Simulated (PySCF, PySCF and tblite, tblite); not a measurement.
# C8H16O: telling isomers apart by computed NMR, part 4 of 4

PySCF and tblite. Atoms count from 0. The steps go on from the part before.

### Step 14. Shieldings, isomer B, conformer 1: BHandHLYP/6-31G*

What the job is given:

```
{"job": {"xc": "BHandHLYP", "basis": "6-31G*", "kind": "nmr", "pop": false}, "charge": 0, "multiplicity": 1}
C      3.233157     0.500372    -0.159002
O      2.059406     0.597375    -0.931372
C      1.008229    -0.205728    -0.498306
C      1.239735    -1.690991    -0.623760
C     -0.117057     0.362520    -0.060378
C     -0.256753     1.856219     0.001117
C     -1.320070    -0.461347     0.340443
C     -2.323498    -0.524850    -0.815810
C     -1.996936     0.083071     1.598914
H      3.053274     0.823754     0.873123
H      3.959557     1.165128    -0.624116
H      3.636747    -0.517714    -0.144076
H      0.389659    -2.175689    -1.096518
H      1.403119    -2.154149     0.349909
H      2.115494    -1.867530    -1.244217
H     -1.168713     2.174832    -0.499887
H      0.591067     2.328476    -0.485719
H     -0.301645     2.196537     1.035205
H     -0.989254    -1.479931     0.560238
H     -3.155243    -1.177753    -0.559571
H     -1.844968    -0.906487    -1.714606
H     -2.719745     0.463754    -1.034104
H     -2.784379    -0.597241     1.916788
H     -2.444308     1.056009     1.415041
H     -1.277811     0.175510     2.409798
```

Output:

```text
coarse grid: 19696 points
cycle   1  E = -389.3942809133  dE =  1.212e+00  |g| = 5.735e-01  |ddm| = 4.257e+00
cycle   2  E = -389.4165396390  dE = -2.226e-02  |g| = 5.358e-01  |ddm| = 9.731e-01
cycle   3  E = -389.4721691539  dE = -5.563e-02  |g| = 7.258e-02  |ddm| = 5.384e-01
cycle   4  E = -389.4730822469  dE = -9.131e-04  |g| = 2.887e-02  |ddm| = 8.518e-02
cycle   5  E = -389.4732911138  dE = -2.089e-04  |g| = 3.534e-03  |ddm| = 3.043e-02
cycle   6  E = -389.4732941394  dE = -3.026e-06  |g| = 1.002e-03  |ddm| = 5.483e-03
final grid: 186824 points
cycle   7  E = -389.4287044207  dE = -2.744e-05  |g| = 4.338e-03  |ddm| = 2.304e-02
cycle   8  E = -389.4287058196  dE = -1.399e-06  |g| = 3.889e-03  |ddm| = 8.602e-03
cycle   9  E = -389.4287095463  dE = -3.727e-06  |g| = 6.354e-04  |ddm| = 4.089e-03
cycle  10  E = -389.4287096331  dE = -8.678e-08  |g| = 1.451e-04  |ddm| = 7.674e-04
cycle  11  E = -389.4287096394  dE = -6.296e-09  |g| = 3.724e-05  |ddm| = 2.133e-04
cycle  12  E = -389.4287096397  dE = -3.197e-10  |g| = 1.103e-05  |ddm| = 4.788e-05
converged SCF energy = -389.4287096397

GIAO shielding tensors (ppm)
atom      isotropic    diamagn.    paramagn.     s11        s22        s33       span
  0 C      143.260     242.764     -99.503    113.917    125.896    189.967     76.050
  1 O      267.329     395.026    -127.697    195.208    273.914    332.864    137.656
  2 C       55.070     249.368    -194.299    -36.029     92.147    109.091    145.120
  3 C      180.270     252.581     -72.312    167.497    179.811    193.501     26.004
  4 C       73.130     251.347    -178.217    -21.672     82.679    158.384    180.056
  5 C      185.176     252.145     -66.969    176.635    187.214    191.680     15.045
  6 C      166.713     243.169     -76.456    160.470    167.414    172.255     11.785
  7 C      174.969     247.813     -72.844    155.810    173.917    195.181     39.371
  8 C      175.483     247.870     -72.387    164.627    169.602    192.219     27.592
  9 H       29.446      29.483      -0.037     25.281     28.010     35.045      9.764
 10 H       28.874      29.169      -0.296     25.110     26.500     35.011      9.901
 11 H       28.980      29.399      -0.419     24.853     27.939     34.149      9.296
 12 H       30.580      32.478      -1.898     25.494     31.774     34.473      8.979
 13 H       30.701      32.169      -1.468     27.334     28.941     35.827      8.493
 14 H       31.130      31.576      -0.447     26.540     30.776     36.073      9.532
 15 H       31.453      32.649      -1.195     26.425     31.202     36.732     10.307
 16 H       29.999      32.210      -2.210     24.107     31.349     34.542     10.435
 17 H       31.349      32.496      -1.147     27.041     30.103     36.903      9.863
 18 H       30.121      34.094      -3.972     25.850     29.786     34.728      8.878
 19 H       31.563      30.949       0.614     27.458     29.108     38.123     10.665
 20 H       31.588      31.128       0.460     26.796     30.742     37.226     10.431
 21 H       31.423      31.582      -0.159     27.555     30.752     35.961      8.406
 22 H       31.510      30.896       0.614     27.298     29.292     37.940     10.643
 23 H       31.462      31.664      -0.202     27.746     30.895     35.745      7.999
 24 H       31.506      31.241       0.264     27.453     29.429     37.636     10.183
```

Wall time 68 s (1 thread of Intel Xeon at 2.50GHz, shared host); peak memory 0.76 GiB.

This run: HOMO -6.96 eV, LUMO 2.47 eV; dipole 1.41 D.

### Step 15. Shieldings, isomer B, conformer 2: BHandHLYP/6-31G*

What the job is given:

```
{"job": {"xc": "BHandHLYP", "basis": "6-31G*", "kind": "nmr", "pop": false}, "charge": 0, "multiplicity": 1}
C      3.212795    -0.371001    -0.544176
O      2.186330    -0.144329     0.387324
C      0.868401    -0.265428    -0.036799
C      0.622787    -1.259913    -1.134219
C     -0.045244     0.473484     0.601474
C      0.381224     1.417815     1.693779
C     -1.544796     0.456147     0.373216
C     -2.193459    -0.866888     0.792109
C     -1.950089     0.865008    -1.046308
H      4.135919    -0.096444    -0.033981
H      3.099674     0.255664    -1.435409
H      3.279186    -1.420681    -0.849005
H     -0.433088    -1.455820    -1.257802
H      1.118302    -2.200545    -0.892747
H      1.019476    -0.899120    -2.083977
H      0.020774     2.424774     1.482757
H      1.461560     1.439198     1.786810
H     -0.042847     1.102575     2.647134
H     -1.955471     1.222753     1.040423
H     -1.894828    -1.691615     0.152383
H     -3.277478    -0.778656     0.747943
H     -1.909092    -1.112293     1.812676
H     -1.463561     1.799505    -1.316098
H     -3.027516     1.013078    -1.094054
H     -1.679896     0.116879    -1.784319
```

Output:

```text
coarse grid: 19696 points
cycle   1  E = -389.3909398941  dE =  1.223e+00  |g| = 5.737e-01  |ddm| = 4.251e+00
cycle   2  E = -389.4140488508  dE = -2.311e-02  |g| = 5.324e-01  |ddm| = 9.710e-01
cycle   3  E = -389.4694673129  dE = -5.542e-02  |g| = 7.456e-02  |ddm| = 5.183e-01
cycle   4  E = -389.4703913815  dE = -9.241e-04  |g| = 3.093e-02  |ddm| = 8.474e-02
cycle   5  E = -389.4706275715  dE = -2.362e-04  |g| = 4.206e-03  |ddm| = 3.251e-02
cycle   6  E = -389.4706311451  dE = -3.574e-06  |g| = 1.827e-03  |ddm| = 6.519e-03
final grid: 186824 points
cycle   7  E = -389.4245541447  dE = -2.306e-05  |g| = 4.662e-03  |ddm| = 2.237e-02
cycle   8  E = -389.4245543016  dE = -1.569e-07  |g| = 4.769e-03  |ddm| = 1.006e-02
cycle   9  E = -389.4245598911  dE = -5.590e-06  |g| = 7.202e-04  |ddm| = 5.097e-03
cycle  10  E = -389.4245600090  dE = -1.179e-07  |g| = 1.096e-04  |ddm| = 7.486e-04
cycle  11  E = -389.4245600125  dE = -3.510e-09  |g| = 2.962e-05  |ddm| = 1.841e-04
cycle  12  E = -389.4245600127  dE = -2.177e-10  |g| = 8.673e-06  |ddm| = 4.223e-05
converged SCF energy = -389.4245600127

GIAO shielding tensors (ppm)
atom      isotropic    diamagn.    paramagn.     s11        s22        s33       span
  0 C      144.869     241.447     -96.578    120.524    126.529    187.555     67.032
  1 O      265.546     394.148    -128.603    178.274    295.453    322.911    144.637
  2 C       55.792     250.044    -194.252    -34.038     87.494    113.921    147.958
  3 C      179.949     253.521     -73.572    175.107    177.445    187.294     12.187
  4 C       79.106     250.883    -171.777     -6.165     81.999    161.485    167.650
  5 C      176.754     250.902     -74.148    166.751    172.091    191.421     24.670
  6 C      162.525     239.896     -77.370    149.736    161.884    175.956     26.221
  7 C      174.943     247.075     -72.132    159.993    172.602    192.232     32.239
  8 C      173.841     247.495     -73.654    159.401    170.423    191.699     32.298
  9 H       28.839      28.670       0.169     24.626     27.061     34.831     10.205
 10 H       29.232      28.976       0.256     25.809     26.707     35.179      9.370
 11 H       28.869      28.922      -0.053     24.690     27.634     34.283      9.593
 12 H       30.530      34.146      -3.616     25.640     30.829     35.122      9.481
 13 H       30.862      32.156      -1.294     26.550     29.739     36.296      9.746
 14 H       30.759      32.434      -1.675     27.097     29.430     35.750      8.653
 15 H       31.474      31.783      -0.310     27.265     30.144     37.011      9.746
 16 H       29.954      31.860      -1.907     23.711     31.697     34.452     10.741
 17 H       31.281      31.450      -0.169     27.141     29.838     36.864      9.723
 18 H       30.388      32.408      -2.020     26.677     29.847     34.640      7.963
 19 H       31.389      31.741      -0.352     26.962     32.045     35.161      8.199
 20 H       31.577      30.704       0.873     27.313     29.058     38.359     11.046
 21 H       31.298      30.806       0.492     27.148     29.779     36.967      9.819
 22 H       31.283      31.180       0.103     27.462     29.619     36.767      9.305
 23 H       31.542      30.973       0.569     27.286     29.004     38.336     11.050
 24 H       31.356      32.210      -0.853     27.067     32.035     34.967      7.900
```

Wall time 72 s (1 thread of Intel Xeon at 2.50GHz, shared host); peak memory 0.82 GiB.

Key values: HOMO -6.60 eV, LUMO 2.70 eV; dipole 1.46 D.

### Step 16. Shieldings, isomer B, conformer 3: BHandHLYP/6-31G*

What the job is given:

```
{"job": {"xc": "BHandHLYP", "basis": "6-31G*", "kind": "nmr", "pop": false}, "charge": 0, "multiplicity": 1}
C      2.956413    -0.803857     0.324548
O      2.243594     0.057656    -0.531261
C      0.954701     0.365125    -0.085162
C      0.925338     1.437114     0.970755
C     -0.088513    -0.244971    -0.649908
C      0.121434    -1.285604    -1.715571
C     -1.548529    -0.012676    -0.313657
C     -1.973466     1.456919    -0.305611
C     -1.921029    -0.699382     1.004226
H      3.938399    -0.940811    -0.125768
H      2.457022    -1.775991     0.414589
H      3.078504    -0.379785     1.328061
H      0.225236     1.207298     1.768837
H      0.652384     2.393530     0.527861
H      1.918952     1.547351     1.400124
H     -0.364252    -0.972661    -2.639549
H     -0.321912    -2.233349    -1.408753
H      1.177605    -1.432839    -1.917607
H     -2.125755    -0.504146    -1.105122
H     -1.652477     1.964025     0.597806
H     -3.058682     1.522901    -0.359034
H     -1.555520     1.975736    -1.164746
H     -1.687165    -1.760730     0.958707
H     -2.986365    -0.589355     1.195946
H     -1.376854    -0.267354     1.839423
```

Output:

```text
coarse grid: 19696 points
cycle   1  E = -389.3891994169  dE =  1.205e+00  |g| = 5.765e-01  |ddm| = 4.253e+00
cycle   2  E = -389.4122815086  dE = -2.308e-02  |g| = 5.367e-01  |ddm| = 9.568e-01
cycle   3  E = -389.4677782825  dE = -5.550e-02  |g| = 7.264e-02  |ddm| = 5.235e-01
cycle   4  E = -389.4686446148  dE = -8.663e-04  |g| = 3.094e-02  |ddm| = 8.588e-02
cycle   5  E = -389.4688807589  dE = -2.361e-04  |g| = 4.265e-03  |ddm| = 3.326e-02
cycle   6  E = -389.4688843474  dE = -3.588e-06  |g| = 1.965e-03  |ddm| = 6.766e-03
final grid: 186824 points
cycle   7  E = -389.4238036244  dE = -2.504e-05  |g| = 4.680e-03  |ddm| = 2.260e-02
cycle   8  E = -389.4238041086  dE = -4.841e-07  |g| = 4.634e-03  |ddm| = 9.660e-03
cycle   9  E = -389.4238094264  dE = -5.318e-06  |g| = 7.182e-04  |ddm| = 4.875e-03
cycle  10  E = -389.4238095444  dE = -1.180e-07  |g| = 1.177e-04  |ddm| = 7.884e-04
cycle  11  E = -389.4238095486  dE = -4.194e-09  |g| = 3.313e-05  |ddm| = 1.911e-04
cycle  12  E = -389.4238095489  dE = -2.746e-10  |g| = 9.435e-06  |ddm| = 4.826e-05
converged SCF energy = -389.4238095489

GIAO shielding tensors (ppm)
atom      isotropic    diamagn.    paramagn.     s11        s22        s33       span
  0 C      142.612     243.409    -100.797    112.096    126.538    189.201     77.105
  1 O      268.977     394.088    -125.111    216.072    259.598    331.261    115.189
  2 C       52.831     249.161    -196.330    -39.990     87.303    111.179    151.169
  3 C      179.223     252.886     -73.664    166.268    180.917    190.483     24.214
  4 C       70.429     250.981    -180.553    -21.761     72.174    160.873    182.633
  5 C      176.340     251.040     -74.701    164.133    172.409    192.477     28.344
  6 C      163.389     240.736     -77.347    151.916    162.234    176.016     24.100
  7 C      174.558     247.533     -72.975    161.935    170.508    191.231     29.296
  8 C      176.447     247.691     -71.243    162.108    174.268    192.966     30.858
  9 H       28.965      29.345      -0.379     25.237     26.449     35.211      9.973
 10 H       29.481      29.948      -0.467     25.296     28.520     34.626      9.330
 11 H       29.099      29.943      -0.844     25.212     27.901     34.185      8.973
 12 H       30.884      33.382      -2.498     26.385     31.768     34.499      8.114
 13 H       30.506      31.797      -1.291     26.369     29.804     35.344      8.975
 14 H       31.027      31.944      -0.918     26.054     31.173     35.852      9.798
 15 H       31.297      31.304      -0.007     26.993     29.722     37.175     10.182
 16 H       31.210      31.870      -0.660     27.346     30.054     36.231      8.885
 17 H       30.016      31.843      -1.827     24.187     31.577     34.285     10.098
 18 H       30.411      32.395      -1.984     26.295     30.151     34.786      8.492
 19 H       31.248      32.087      -0.839     27.259     31.619     34.866      7.607
 20 H       31.431      30.733       0.698     27.176     28.930     38.188     11.012
 21 H       31.286      30.907       0.379     27.541     29.546     36.772      9.230
 22 H       31.394      31.327       0.067     27.071     30.010     37.101     10.031
 23 H       31.604      30.973       0.632     27.358     29.163     38.293     10.935
 24 H       31.492      32.133      -0.642     27.146     31.783     35.547      8.401
```

Wall time 71 s (1 thread of Intel Xeon at 2.50GHz, shared host); peak memory 0.86 GiB.

This run: HOMO -7.09 eV, LUMO 2.38 eV; dipole 1.31 D.

### Step 17. The ensemble, isomer B: properties at BHandHLYP/6-31G*

What the job is given:

```
{"job": {"study": "conf", "smiles": "CO/C(C)=C(\\C)C(C)C", "search": {"seed": 7378, "n_embed": 90, "ff_keep": 18, "window": 2.5, "nmax": 6, "temps": [250, 298.15, 350], "t_ref": 298.15, "order": 0.0005}, "level": {"nmr": {"xc": "BHandHLYP", "basis": "6-31G*"}, "change": "BHandHLYP/6-31G*"}, "kind": "conf"}, "charge": 0, "multiplicity": 1}
C      3.233157     0.500372    -0.159002
O      2.059406     0.597375    -0.931372
C      1.008229    -0.205728    -0.498306
C      1.239735    -1.690991    -0.623760
C     -0.117057     0.362520    -0.060378
C     -0.256753     1.856219     0.001117
C     -1.320070    -0.461347     0.340443
C     -2.323498    -0.524850    -0.815810
C     -1.996936     0.083071     1.598914
H      3.053274     0.823754     0.873123
H      3.959557     1.165128    -0.624116
H      3.636747    -0.517714    -0.144076
H      0.389659    -2.175689    -1.096518
H      1.403119    -2.154149     0.349909
H      2.115494    -1.867530    -1.244217
H     -1.168713     2.174832    -0.499887
H      0.591067     2.328476    -0.485719
H     -0.301645     2.196537     1.035205
H     -0.989254    -1.479931     0.560238
H     -3.155243    -1.177753    -0.559571
H     -1.844968    -0.906487    -1.714606
H     -2.719745     0.463754    -1.034104
H     -2.784379    -0.597241     1.916788
H     -2.444308     1.056009     1.415041
H     -1.277811     0.175510     2.409798
```

Output:

```text
conformer  sym    E(xTB)   E(DFT)   G(298.15 K)  weight  dipole/D
    1     C1      0.000    0.000    0.000   0.9804    1.412
    2     C1      1.473    2.589    2.634   0.0115    1.456
    3     C1      2.383    2.773    2.843   0.0081    1.312

mean shielding (ppm) by class
class atoms           250 K   298.15 K      350 K
  0 C  0            143.266    143.274    143.286
  1 O  1            267.326    267.322    267.316
  2 C  2             55.066      55.06      55.05
  3 C  3            180.265    180.257    180.246
  4 C  4              73.15     73.177      73.22
  5 C  5            185.107    185.008    184.847
  6 C  6            166.682    166.638    166.566
  7 C  7,8          175.223    175.219    175.212
  8 H  9,10,11         29.1     29.099     29.099
  9 H  12,13,14      30.803     30.803     30.802
 10 H  15,16,17      30.934     30.933     30.932
 11 H  18            30.123     30.127     30.132
 12 H  19,20,21      31.508     31.507     31.505
```

Run time: 3.5 min. Hardware: 1 thread of Intel Xeon at 2.50GHz, shared host. This counts the runs that the step sums up.

Against the first level, at 298 K (shifts, ppm; largest changes first):

| atoms | PBE0/6-31G* | BHandHLYP/6-31G* | change |
| --- | --- | --- | --- |
| O1 | 71.4 | 59.1 | -12.3 |
| C6 | 31.1 | 29.5 | -1.7 |
| C0 | 54.4 | 52.8 | -1.5 |
| C4 | 121.6 | 122.9 | +1.3 |
| C2 | 140.5 | 141.0 | +0.6 |
| C5 | 11.6 | 11.1 | -0.5 |
| C7, C8 | 21.1 | 20.9 | -0.2 |
| C3 | 16.0 | 15.8 | -0.2 |
| H18 | 2.61 | 2.50 | -0.12 |
| H9, H10, H11 | 3.57 | 3.52 | -0.05 |

Weights: from PBE0/6-31G* energies 1: 97 %, 2: 2 %, 3: 1 %; from BHandHLYP/6-31G* energies 1: 98 %, 2: 1 %, 3: 1 % (with a dispersion term where the level has one and the same thermal terms, so they don't follow from the SCF energies alone). Times: 3.9 min and 3.5 min.

### Step 18. Assigning the signals

What the job is given:

```
{"job": {"study": "set", "relation": "E/Z isomers", "members": [{"smiles": "[CH3:1][O:2]/[C:3]([CH3:4])=[C:5](/[CH3:6])[CH:7]([CH3:8])[CH3:9]"}, {"smiles": "[CH3:1][O:2]/[C:3]([CH3:4])=[C:5](\\[CH3:6])[CH:7]([CH3:8])[CH3:9]"}], "charge": 0, "search": {"seed": 7378, "n_embed": 90, "ff_keep": 18, "window": 2.5, "nmax": 6, "temps": [250, 298.15, 350], "t_ref": 298.15, "order": 0.0005}, "level": {"nmr": {"xc": "PBE0", "basis": "6-31G*"}}, "dp4": {"C": [2.0, 10], "H": [0.12, 10]}, "second_levels": [{"nmr": {"xc": "BHandHLYP", "basis": "6-31G*"}, "wide": true, "change": "BHandHLYP/6-31G*"}], "kind": "set"}, "charge": 0, "multiplicity": 1}
C     -1.904922     2.060305     1.004102
O     -1.391440     1.400502    -0.129849
C     -1.177842     0.037389     0.024603
C     -2.391160    -0.801330     0.327578
C      0.043118    -0.474674    -0.146371
C      0.264915    -1.957812    -0.056541
C      1.226896     0.407142    -0.465525
C      1.820468     0.053650    -1.830382
C      2.294594     0.326952     0.628543
H     -2.017604     3.105539     0.720349
H     -2.879052     1.664974     1.310008
H     -1.211555     1.986848     1.850222
H     -2.406704    -1.113401     1.372599
H     -2.393073    -1.695293    -0.291416
H     -3.296269    -0.236750     0.116616
H     -0.142271    -2.355574     0.871773
H     -0.226387    -2.472243    -0.882954
H      1.323092    -2.194435    -0.093979
H      0.861273     1.436736    -0.512452
H      2.627507     0.740469    -2.076356
H      1.056637     0.126942    -2.600743
H      2.220506    -0.957595    -1.834628
H      1.861930     0.558097     1.599575
H      2.737835    -0.664922     0.677980
H      3.088572     1.042627     0.426384
```

Output:

```text
isomer  G rel   conformers  SMILES
A     0.000      2   CO/C(C)=C(/C)C(C)C
B     0.243      3   CO/C(C)=C(\C)C(C)C

signals of isomer B at the second level: probabilities [0.0, 1.0]
```

The 2 candidates (E/Z isomers), with energies and dipoles from their ensembles above, at 298 K; shieldings at PBE0/6-31G*:

| isomer | SMILES | conformers | ΔE | ΔG | μ rms (D) |
| --- | --- | --- | --- | --- | --- |
| A | CO/C(C)=C(/C)C(C)C | 2 | 0.22 | 0.00 | 1.38 |
| B | CO/C(C)=C(\C)C(C)C | 3 | 0.00 | 0.24 | 1.34 |

Energies in kcal/mol.

The signals of isomer B, computed at a second level (BHandHLYP/6-31G*), stand in for a spectrum. The test takes 8 C values, 6 H values (hydrogens on carbon alone). Each candidate's shieldings are matched to them by assigned atoms (like hydrogens of one group may swap) by a straight-line fit, or by a shift alone where signals are few or close (slope 1; a small slope inflates the errors), and the errors are weighed by Student-t tails (C: width 2.0 ppm, H: width 0.12 ppm).

| candidate | C slope | C mean error | C largest | H slope | H mean error | H largest | P(C) | P(H) | P(all) |
| --- | --- | --- | --- | --- | --- | --- | --- | --- | --- |
| A | 0.98 | 1.0 | 2.0 | 1.20 | 0.21 | 0.63 | 17.5 | 0.0 | 0.0 |
| B | 0.99 | 0.6 | 1.3 | 1.04 | 0.03 | 0.08 | 82.5 | 100.0 | 100.0 |

Errors in ppm, probabilities in per cent.

### Step 19. Outcome

What follows sums up all 4 parts.

```
                                        quantity                                                value
                            conformers, isomer A  2; the first in weight is no. 1 (C1), 85 % at 298 K
               root-mean-square dipole, isomer A                                               1.38 D
averaged $^{13}$C shifts, isomer A (PBE0/6-31G*)       140.7, 121.1, 54.7, 29.9, 21.6, 16.4, 14.6 ppm
 averaged $^{1}$H shifts, isomer A (PBE0/6-31G*)                     3.62, 3.46, 1.70, 1.50, 1.04 ppm
                            conformers, isomer B  3; the first in weight is no. 1 (C1), 97 % at 298 K
               root-mean-square dipole, isomer B                                               1.34 D
averaged $^{13}$C shifts, isomer B (PBE0/6-31G*)       140.5, 121.6, 54.4, 31.1, 21.1, 16.0, 11.6 ppm
 averaged $^{1}$H shifts, isomer B (PBE0/6-31G*)                     3.57, 2.61, 1.81, 1.68, 1.10 ppm
                           lowest in free energy             A, B, within 0.5 kcal/mol of one another
                 signals of B (BHandHLYP/6-31G*)                                    best fit B, 100 %
```

What this shows: At 298 K conformer 1 holds 85 % of the ensemble for isomer A (89 % at 250 K, 82 % at 350 K). Among conformers of isomer A over 5 %, H18 differs by 1.62 ppm, while the average moves by 0.10 ppm from 250 to 350 K. Conformer 1 leads for isomer B with 97 % at 298 K, and its share goes from 99 % at 250 K to 95 % at 350 K. Going from PBE0/6-31G* to BHandHLYP/6-31G* moves O1 of isomer B most, by 12.3 ppm; the energies behind both averages, dispersion terms included where typed, rank the same conformer first. The test names the right isomer, B, with 100 %. The stand-in spectrum is computed, so it shares geometries and errors with the candidates; a measured one would test harder.
